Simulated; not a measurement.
# CH6O2Si: molecular dynamics

Purpose: to follow the molecule's vibrations and see whether its bonds hold. The start is relaxed first. Runs: 150 steps of 0.5 fs at constant energy, with velocities drawn for 100 K; 150 steps of 0.25 fs under a Langevin thermostat at 700 K. SMILES of the start: C[SiH](O)O.

Program: an electronic-structure code. Level of theory: RKS B3LYP-D4/def2-SVP. These are calculated values, not measurements.

**1. The structure to begin with**

Bond lengths: Si1–H2 1.460 Å, Si1–O3 1.680 Å, O3–H4 1.010 Å, Si1–O5 1.679 Å, O5–H6 1.010 Å, Si1–C7 1.869 Å, C7–H8 1.110 Å, C7–H9 1.110 Å, C7–H10 1.110 Å. Angles: H2–Si1–O3 109.4°, H2–Si1–O5 109.5°, H2–Si1–C7 109.5°, O3–Si1–O5 109.5°, O3–Si1–C7 109.5°, O5–Si1–C7 109.5°, Si1–O3–H4 109.5°, Si1–O5–H6 109.5°, Si1–C7–H8 109.5°, Si1–C7–H9 109.5°, Si1–C7–H10 109.5°, H8–C7–H9 109.4°, H8–C7–H10 109.4°, H9–C7–H10 109.4°.

As a file:

```xyz
10

Si    0.0000    0.0000    0.0000
H     0.0000    0.0000    1.4600
O     1.5842    0.0000   -0.5594
H     1.9006   -0.9521   -0.6761
O    -0.7913    1.3709   -0.5594
H    -1.7491    1.1401   -0.7818
C    -0.8808   -1.5259   -0.6227
H    -1.3804   -2.0377    0.2261
H    -1.6409   -1.2332   -1.3768
H    -0.1449   -2.2146   -1.0879
```

**2. Preparing the start**

File input.yaml:

```yaml
crystal:
  periodic: [false, false, false]
  atoms:
    - { symbol: Si, position_ang: [0.0, 0.0, 0.0] }
    - { symbol: H, position_ang: [0.0, 0.0, 1.46] }
    - { symbol: O, position_ang: [1.5842, 0.0, -0.5594] }
    - { symbol: H, position_ang: [1.9006, -0.9521, -0.6761] }
    - { symbol: O, position_ang: [-0.7913, 1.3709, -0.5594] }
    - { symbol: H, position_ang: [-1.7491, 1.1401, -0.7818] }
    - { symbol: C, position_ang: [-0.8808, -1.5259, -0.6227] }
    - { symbol: H, position_ang: [-1.3804, -2.0377, 0.2261] }
    - { symbol: H, position_ang: [-1.6409, -1.2332, -1.3768] }
    - { symbol: H, position_ang: [-0.1449, -2.2146, -1.0879] }
basis:
  gaussian: { orbitals: def2-SVP }
hamiltonian:
  xc: b3lyp
  dispersion: d4
relax:
  f_tol: 0.02
  max_steps: 40
```

On the command line:

```
$ dft run input.yaml --threads 2 --pin off --max-ram 3072MiB --backend cpu --events-out ev --progress --plain --runs-dir out
```

Standard output (excerpt; [...] marks lines left out):

```text
Warning: RAYON_NUM_THREADS=2 ignored (pool sized by the plan → 2); use --threads N
[...]
Functional definition: B3LYP
[...]
937 factors; integrals over basis functions are off by at most 6.5e-4 eV
[...]
mean field -13102.86155510 eV, -481.5212807113 hartree, gradient 7.7e-5 eV, S^2 0.000000; 0 other end points of the search recorded, 0 dependent functions left out
[...]
reference -13102.86177964 eV, -481.5212889631 hartree; 21, 21 occupied and 69, 69 virtual orbitals, 937 factors
relax step   1: F+E_penalty+E_count = -13103.13503339 eV  Δ(F+E_penalty+E_count) = +0.000e0 eV  max|allowed force component| = 1.956e0 eV/Å  Δτ_max = 0.0000 Å  (24 SCF iters, accepted)
[...]
relax step   5: F+E_penalty+E_count = -13103.32700606 eV  Δ(F+E_penalty+E_count) = +3.691e-2 eV  max|allowed force component| = 1.397e0 eV/Å  Δτ_max = 0.1958 Å  (27 SCF iters, rejected (line search))
[...]
relax step   9: F+E_penalty+E_count = -13103.46769893 eV  Δ(F+E_penalty+E_count) = -2.639e-2 eV  max|allowed force component| = 1.452e-1 eV/Å  Δτ_max = 0.1998 Å  (27 SCF iters, accepted)
[...]
relax step  13: F+E_penalty+E_count = -13103.56207547 eV  Δ(F+E_penalty+E_count) = -1.925e-2 eV  max|allowed force component| = 2.614e-1 eV/Å  Δτ_max = 0.2000 Å  (27 SCF iters, accepted)
[...]
relax step  15: F+E_penalty+E_count = -13103.57067996 eV  Δ(F+E_penalty+E_count) = -4.830e-4 eV  max|allowed force component| = 2.122e-1 eV/Å  Δτ_max = 0.0144 Å  (25 SCF iters, accepted)
[...]
relax step  16: F+E_penalty+E_count = -13103.57174114 eV  Δ(F+E_penalty+E_count) = -1.061e-3 eV  max|allowed force component| = 6.891e-3 eV/Å  Δτ_max = 0.0105 Å  (26 SCF iters, accepted)
937 factors; integrals over basis functions are off by at most 6.4e-4 eV
mean field -13103.30017015 eV, -481.5373995171 hartree, gradient 3.0e-5 eV, S^2 0.000000; 1 other end points of the search recorded, 0 dependent functions left out
[...]
reference -13103.30039960 eV, -481.5374079494 hartree; 21, 21 occupied and 69, 69 virtual orbitals, 937 factors
Total energy: -13103.57197060 eV, -481.5473879994 hartree
Atom 0 at    -0.005096    -0.246910     0.010862 Å, force     0.006267    -0.006891     0.005279 eV/Å
Atom 1 at     0.351902    -0.351885     1.450904 Å, force    -0.002644    -0.000445    -0.001868 eV/Å
Atom 2 at     1.359982    -0.262406    -0.950577 Å, force     0.003112     0.005133    -0.002120 eV/Å
Atom 3 at     2.050590     0.374423    -0.731046 Å, force    -0.005643    -0.001560     0.000271 eV/Å
Atom 4 at    -0.816495     1.209329    -0.083031 Å, force     0.000099     0.002832    -0.004563 eV/Å
Atom 5 at    -1.210193     1.429852    -0.935877 Å, force     0.000396     0.004171     0.001107 eV/Å
Atom 6 at    -1.045757    -1.674713    -0.588277 Å, force    -0.001818    -0.002168    -0.001311 eV/Å
Atom 7 at    -1.993447    -1.733179    -0.029482 Å, force     0.000422    -0.001247     0.000054 eV/Å
Atom 8 at    -1.283348    -1.567314    -1.659840 Å, force     0.000567     0.000516     0.001997 eV/Å
Atom 9 at    -0.510739    -2.629697    -0.461637 Å, force    -0.000760    -0.000341     0.001154 eV/Å
Dipole moment:    -0.015761     0.059079    -0.180751 e Å
```

Wall time 31 s (2 threads of Arm Neoverse V1, shared host); peak memory 0.17 GiB.

The steps of the relaxation:

```
step  energy from step 1 (eV)  largest force component (eV/Å)
   1                   0.0000                          1.9561
   2                  -0.1477                          0.7099
   3                  -0.1779                          0.3436
   4                  -0.2289                          0.3067
  5x                  -0.1920                          1.3974
   6                  -0.2654                          0.2156
   7                  -0.2950                          0.3126
   8                  -0.3063                          0.3014
   9                  -0.3327                          0.1452
  10                  -0.3419                          0.4429
  11                  -0.3711                          0.2474
  12                  -0.4078                          0.3014
  13                  -0.4270                          0.2614
  14                  -0.4352                          0.0907
  15                  -0.4356                          0.2122
  16                  -0.4367                          0.0069
```

Step 1 is the start. 1 step was tried and not accepted (marked x).

After: Bond lengths: Si1–H2 1.487 Å, Si1–O3 1.670 Å, O3–H4 0.965 Å, Si1–O5 1.670 Å, O5–H6 0.965 Å, Si1–C7 1.866 Å, C7–H8 1.102 Å, C7–H9 1.103 Å, C7–H10 1.102 Å. Angles: H2–Si1–O3 111.1°, H2–Si1–O5 103.5°, H2–Si1–C7 113.0°, O3–Si1–O5 111.9°, O3–Si1–C7 105.3°, O5–Si1–C7 112.2°, Si1–O3–H4 116.6°, Si1–O5–H6 116.6°, Si1–C7–H8 110.9°, Si1–C7–H9 111.0°, Si1–C7–H10 110.8°, H8–C7–H9 108.2°, H8–C7–H10 108.3°, H9–C7–H10 107.5°.

**3. Run 1**

150 steps of 0.5 fs at constant energy, with velocities drawn for 100 K, from the relaxed start.

File input.yaml:

```yaml
crystal:
  periodic: [false, false, false]
  atoms:
    - { symbol: Si, position_ang: [-0.005096, -0.24691, 0.010862] }
    - { symbol: H, position_ang: [0.351902, -0.351885, 1.450904] }
    - { symbol: O, position_ang: [1.359982, -0.262406, -0.950577] }
    - { symbol: H, position_ang: [2.05059, 0.374423, -0.731046] }
    - { symbol: O, position_ang: [-0.816495, 1.209329, -0.083031] }
    - { symbol: H, position_ang: [-1.210193, 1.429852, -0.935877] }
    - { symbol: C, position_ang: [-1.045757, -1.674713, -0.588277] }
    - { symbol: H, position_ang: [-1.993447, -1.733179, -0.029482] }
    - { symbol: H, position_ang: [-1.283348, -1.567314, -1.65984] }
    - { symbol: H, position_ang: [-0.510739, -2.629697, -0.461637] }
basis:
  gaussian: { orbitals: def2-SVP }
hamiltonian:
  xc: b3lyp
  dispersion: d4
md:
  timestep: 0.5
  n_steps: 150
  ensemble: nve
  temperature: 100.0
  initial_velocities: maxwell_boltzmann
  seed: 90239
```

On the command line:

```
$ dft run input.yaml --threads 2 --pin off --max-ram 3072MiB --backend cpu --events-out ev --progress --plain --runs-dir out
```

Standard output (excerpt; [...] marks lines left out):

```text
Warning: RAYON_NUM_THREADS=2 ignored (pool sized by the plan → 2); use --threads N
[...]
[... 1 set-up line as earlier in the session ...]
[...]
939 factors; integrals over basis functions are off by at most 3.7e-4 eV
[...]
mean field -13103.30018240 eV, -481.5373999673 hartree, gradient 4.4e-5 eV, S^2 0.000000; 0 other end points of the search recorded, 0 dependent functions left out
[...]
reference -13103.30041100 eV, -481.5374083683 hartree; 21, 21 occupied and 69, 69 virtual orbitals, 939 factors
md step     0: t =     0.00 fs  T =   100.0 K  F+E_penalty+E_count = -13103.57175339 eV  E_kin = 0.103408 eV  conserved = -13103.46834539 eV  (25 SCF iters)
[...]
md step    18: t =     9.00 fs  T =    47.8 K  F+E_penalty+E_count = -13103.51762652 eV  E_kin = 0.049412 eV  conserved = -13103.46821444 eV  (25 SCF iters)
[...]
md step    36: t =    18.00 fs  T =    50.6 K  F+E_penalty+E_count = -13103.52047792 eV  E_kin = 0.052320 eV  conserved = -13103.46815793 eV  (23 SCF iters)
[...]
md step    54: t =    27.00 fs  T =    36.0 K  F+E_penalty+E_count = -13103.50537728 eV  E_kin = 0.037228 eV  conserved = -13103.46814905 eV  (23 SCF iters)
[...]
md step    72: t =    36.00 fs  T =    31.3 K  F+E_penalty+E_count = -13103.50045887 eV  E_kin = 0.032315 eV  conserved = -13103.46814356 eV  (22 SCF iters)
md step    73: t =    36.50 fs  T =    34.2 K  F+E_penalty+E_count = -13103.50352485 eV  E_kin = 0.035369 eV  conserved = -13103.46815565 eV  (22 SCF iters)
md step    74: t =    37.00 fs  T =    37.4 K  F+E_penalty+E_count = -13103.50686205 eV  E_kin = 0.038674 eV  conserved = -13103.46818817 eV  (22 SCF iters)
```

**4. The log goes on: dynamics from the start**

Output, continued (excerpt; [...] marks lines left out):

```text
md step    75: t =    37.50 fs  T =    40.4 K  F+E_penalty+E_count = -13103.50996675 eV  E_kin = 0.041734 eV  conserved = -13103.46823243 eV  (23 SCF iters)
[...]
md step    94: t =    47.00 fs  T =    47.6 K  F+E_penalty+E_count = -13103.51738889 eV  E_kin = 0.049187 eV  conserved = -13103.46820213 eV  (22 SCF iters)
[...]
md step   113: t =    56.50 fs  T =    47.3 K  F+E_penalty+E_count = -13103.51704105 eV  E_kin = 0.048891 eV  conserved = -13103.46815014 eV  (23 SCF iters)
[...]
md step   132: t =    66.00 fs  T =    52.3 K  F+E_penalty+E_count = -13103.52225026 eV  E_kin = 0.054085 eV  conserved = -13103.46816538 eV  (22 SCF iters)
[...]
md step   149: t =    74.50 fs  T =    65.6 K  F+E_penalty+E_count = -13103.53605457 eV  E_kin = 0.067843 eV  conserved = -13103.46821171 eV  (25 SCF iters)
[...]
Atom 0 at    -0.028316    -0.247830    -0.013102 Å, force     0.719043     0.050993     0.257116 eV/Å
Atom 1 at     0.343653    -0.402383     1.421479 Å, force    -0.069605     0.085905     0.010463 eV/Å
Atom 2 at     1.380439    -0.254775    -0.936152 Å, force    -0.483406    -0.143373     0.018129 eV/Å
Atom 3 at     2.075143     0.352388    -0.659010 Å, force    -0.004674     0.058019     0.034358 eV/Å
Atom 4 at    -0.794045     1.228938    -0.081323 Å, force     0.115931    -0.140975     0.428660 eV/Å
Atom 5 at    -1.235853     1.470594    -0.892073 Å, force    -0.232520     0.130585    -0.471719 eV/Å
Atom 6 at    -1.051894    -1.692998    -0.567875 Å, force    -0.008136    -0.420068    -0.313078 eV/Å
Atom 7 at    -1.895757    -1.916242     0.110712 Å, force     0.052983     0.222341    -0.115588 eV/Å
Atom 8 at    -1.429538    -1.572720    -1.600483 Å, force    -0.071722     0.013090     0.137872 eV/Å
Atom 9 at    -0.413830    -2.598289    -0.579072 Å, force    -0.017894     0.143482     0.013787 eV/Å
Dipole moment:    -0.079708     0.047179    -0.179147 e Å
```

Wall time 4.2 min (2 threads of Arm Neoverse V1, shared host); peak memory 0.17 GiB.

**5. Frames and traces**

The trajectory, every 11 steps (energies from step 0):

```
time (fs)  T (K)  potential energy change (meV/atom)  total energy change (meV/atom)
      0.0    100                                 0.0                            0.00
      5.5     64                                 3.7                            0.02
     11.0     37                                 6.5                            0.03
     16.5     54                                 4.8                            0.01
     22.0     63                                 3.9                            0.00
     27.5     34                                 6.9                            0.02
     33.0     21                                 8.2                            0.02
     38.5     43                                 5.9                            0.01
     44.0     48                                 5.4                            0.01
     49.5     46                                 5.7                            0.03
     55.0     51                                 5.1                            0.02
     60.5     53                                 4.9                            0.01
     66.0     52                                 5.0                            0.02
     71.5     54                                 4.8                            0.03
     75.0     66                                 3.6                            0.02
```

time (fs), T (K) and a bar:
```
      0.0        100 ##############################
      3.5         74 ####################
      6.5         58 ##############
     10.0         41 ########
     13.0         44 #########
     16.5         54 #############
     19.5         50 ###########
     23.0         59 ##############
     26.0         42 ########
     29.5         31 ####
     32.5         21 
     36.0         31 ####
     39.0         42 ########
     42.5         42 ########
     45.5         47 ##########
     49.0         45 #########
     52.0         56 #############
     55.5         50 ###########
     58.5         49 ###########
     62.0         44 #########
     65.0         49 ###########
     68.5         60 ###############
     71.5         54 #############
     75.0         66 #################
```

**6. Snapshots as a file**

Positions (Å) and forces (eV/Å):

```xyz
10
time_fs=9.5 T=44 dE=0.0576
Si   -0.005   -0.241    0.030   -0.029   -0.758   -0.912
H     0.313   -0.374    1.454    0.096   -0.002    0.386
O     1.340   -0.260   -0.956    0.319    0.181    0.071
H     2.038    0.381   -0.771   -0.026   -0.040   -0.010
O    -0.815    1.198   -0.092   -0.215    0.495   -0.296
H    -1.014    1.479   -1.001    0.002   -0.068    0.339
C    -1.031   -1.681   -0.610   -0.116    0.234    0.461
H    -1.915   -1.687    0.051   -0.191   -0.199   -0.161
H    -1.374   -1.565   -1.658    0.159   -0.003    0.234
H    -0.523   -2.655   -0.486    0.001    0.159   -0.112
10
time_fs=19.0 T=49 dE=0.0533
Si   -0.004   -0.254    0.033   -0.155    0.084    0.252
H     0.302   -0.379    1.516   -0.028    0.057   -0.554
O     1.333   -0.252   -0.958    0.323    0.052    0.016
H     2.038    0.390   -0.804   -0.081   -0.047    0.054
O    -0.820    1.203   -0.103    0.125    0.168   -0.426
H    -0.865    1.546   -1.016   -0.067   -0.186    0.525
C    -1.028   -1.672   -0.593   -0.398   -0.407   -0.280
H    -1.941   -1.780    0.019    0.059   -0.023    0.057
H    -1.382   -1.530   -1.639    0.251    0.102    0.287
H    -0.488   -2.639   -0.568   -0.029    0.200    0.068
10
time_fs=28.0 T=32 dE=0.0705
Si   -0.010   -0.264    0.032   -0.243    0.703   -0.318
H     0.330   -0.362    1.454    0.140   -0.021    0.406
O     1.338   -0.244   -0.960    0.029   -0.095    0.022
H     2.029    0.408   -0.787   -0.102   -0.061    0.059
O    -0.818    1.208   -0.111    0.226    0.003   -0.371
H    -0.798    1.613   -0.999   -0.077   -0.291    0.507
C    -1.044   -1.677   -0.573    0.344   -0.155   -0.479
H    -1.952   -1.891    0.009   -0.018    0.149   -0.012
H    -1.303   -1.419   -1.621   -0.179   -0.233    0.187
H    -0.420   -2.588   -0.607   -0.122    0.001   -0.001
10
time_fs=37.5 T=40 dE=0.0618
Si   -0.019   -0.258    0.029    0.374    0.089   -0.091
H     0.397   -0.346    1.458   -0.139   -0.019   -0.006
O     1.341   -0.243   -0.960   -0.144   -0.001    0.148
H     1.999    0.423   -0.717   -0.002   -0.092   -0.050
O    -0.805    1.203   -0.112   -0.096    0.395   -0.242
H    -0.788    1.645   -0.979   -0.054   -0.305    0.386
C    -1.043   -1.690   -0.572    0.125    0.178   -0.279
H    -1.951   -1.905    0.008    0.050    0.017    0.153
H    -1.360   -1.431   -1.597   -0.035   -0.121   -0.059
H    -0.407   -2.585   -0.636   -0.080   -0.142    0.039
10
time_fs=47.0 T=48 dE=0.0544
Si   -0.019   -0.249    0.023    0.324   -0.562    0.068
H     0.369   -0.350    1.482   -0.215   -0.023   -0.386
O     1.337   -0.243   -0.954    0.139    0.096    0.112
H     2.002    0.399   -0.675    0.090   -0.046   -0.110
O    -0.797    1.207   -0.104   -0.235    0.466   -0.067
H    -0.825    1.611   -0.984   -0.069   -0.123    0.143
C    -1.036   -1.699   -0.589   -0.207    0.012    0.408
H    -1.888   -1.877    0.087   -0.052    0.043    0.018
H    -1.451   -1.537   -1.589   -0.026    0.188   -0.241
H    -0.468   -2.637   -0.630    0.251   -0.052    0.054
10
time_fs=56.0 T=49 dE=0.0533
Si   -0.014   -0.253    0.012   -0.593   -0.022   -0.616
H     0.251   -0.383    1.440    0.228   -0.066    0.538
O     1.339   -0.241   -0.944    0.413   -0.077   -0.127
H     2.066    0.346   -0.708   -0.004    0.049    0.016
O    -0.798    1.226   -0.093    0.042   -0.147   -0.073
H    -0.920    1.543   -0.998   -0.074    0.027    0.055
C    -1.040   -1.709   -0.594    0.117    0.400    0.705
H    -1.842   -1.831    0.154   -0.120   -0.109   -0.172
H    -1.486   -1.562   -1.580   -0.085    0.028   -0.252
H    -0.442   -2.630   -0.592    0.074   -0.081   -0.075
10
time_fs=65.5 T=51 dE=0.0508
Si   -0.021   -0.257   -0.005   -0.023    0.524    0.621
H     0.234   -0.433    1.477    0.113    0.139   -0.438
O     1.361   -0.241   -0.938   -0.113   -0.310   -0.098
H     2.115    0.317   -0.732   -0.046    0.136    0.151
O    -0.799    1.238   -0.085    0.228   -0.585    0.201
H    -1.074    1.491   -0.970   -0.109    0.141   -0.244
C    -1.043   -1.701   -0.575   -0.177   -0.024   -0.059
H    -1.881   -1.863    0.128    0.158   -0.028   -0.028
H    -1.483   -1.579   -1.575    0.049    0.046   -0.145
H    -0.407   -2.602   -0.594   -0.079   -0.039    0.039
10
time_fs=75.0 T=66 dE=0.0358
Si   -0.028   -0.248   -0.013    0.719    0.051    0.257
H     0.344   -0.402    1.421   -0.070    0.086    0.011
O     1.380   -0.255   -0.936   -0.483   -0.143    0.018
H     2.075    0.352   -0.659   -0.005    0.058    0.034
O    -0.794    1.229   -0.081    0.116   -0.141    0.429
H    -1.236    1.471   -0.892   -0.233    0.131   -0.472
C    -1.052   -1.693   -0.568   -0.008   -0.420   -0.313
H    -1.896   -1.916    0.111    0.053    0.222   -0.116
H    -1.429   -1.573   -1.601   -0.072    0.013    0.138
H    -0.414   -2.598   -0.579   -0.018    0.143    0.014
```

Reading of run 1. The temperature starts at 100 K and averages 50 K in the second half, where it ranges from 34 to 66 K; a mean near half the start is what vibrations about a minimum give, since they share energy equally between motion and strain. The total energy strays from its start by at most 0.03 meV/atom, 0.6 % of the mean kinetic energy, so a step of 0.5 fs is short enough over this time. No bond forms or breaks.

**7. Run 2**

150 steps of 0.25 fs under a Langevin thermostat at 700 K, from the relaxed start.

Changes to input.yaml since step 3:

```diff
@@ -19,7 +19,8 @@
 md:
-  timestep: 0.5
+  timestep: 0.25
   n_steps: 150
-  ensemble: nve
-  temperature: 100.0
+  ensemble: nvt_langevin
+  temperature: 700.0
   initial_velocities: maxwell_boltzmann
-  seed: 90239
+  seed: 84854
+  friction: 0.01
```

On the command line:

```
$ dft run input.yaml --threads 2 --pin off --max-ram 3072MiB --backend cpu --events-out ev --progress --plain --runs-dir out
```

Standard output (excerpt; [...] marks lines left out):

```text
Warning: RAYON_NUM_THREADS=2 ignored (pool sized by the plan → 2); use --threads N
[...]
[... 1 set-up line as earlier in the session ...]
[...]
939 factors; integrals over basis functions are off by at most 3.7e-4 eV
[...]
mean field -13103.30018240 eV, -481.5373999673 hartree, gradient 4.4e-5 eV, S^2 0.000000; 0 other end points of the search recorded, 0 dependent functions left out
[...]
reference -13103.30041100 eV, -481.5374083683 hartree; 21, 21 occupied and 69, 69 virtual orbitals, 939 factors
md step     0: t =     0.00 fs  T =   630.0 K  F+E_penalty+E_count = -13103.57175339 eV  E_kin = 0.814338 eV  (25 SCF iters)
[...]
md step    18: t =     4.50 fs  T =   444.4 K  F+E_penalty+E_count = -13103.33724670 eV  E_kin = 0.574487 eV  (25 SCF iters)
[...]
md step    36: t =     9.00 fs  T =   345.0 K  F+E_penalty+E_count = -13103.13959392 eV  E_kin = 0.445941 eV  (25 SCF iters)
[...]
md step    54: t =    13.50 fs  T =   347.8 K  F+E_penalty+E_count = -13103.08854286 eV  E_kin = 0.449585 eV  (26 SCF iters)
[...]
md step    72: t =    18.00 fs  T =   456.5 K  F+E_penalty+E_count = -13103.15660217 eV  E_kin = 0.590042 eV  (26 SCF iters)
md step    73: t =    18.25 fs  T =   423.1 K  F+E_penalty+E_count = -13103.11991606 eV  E_kin = 0.546880 eV  (26 SCF iters)
md step    74: t =    18.50 fs  T =   392.5 K  F+E_penalty+E_count = -13103.08470561 eV  E_kin = 0.507294 eV  (26 SCF iters)
```

(Continued in part 2 of 2.)
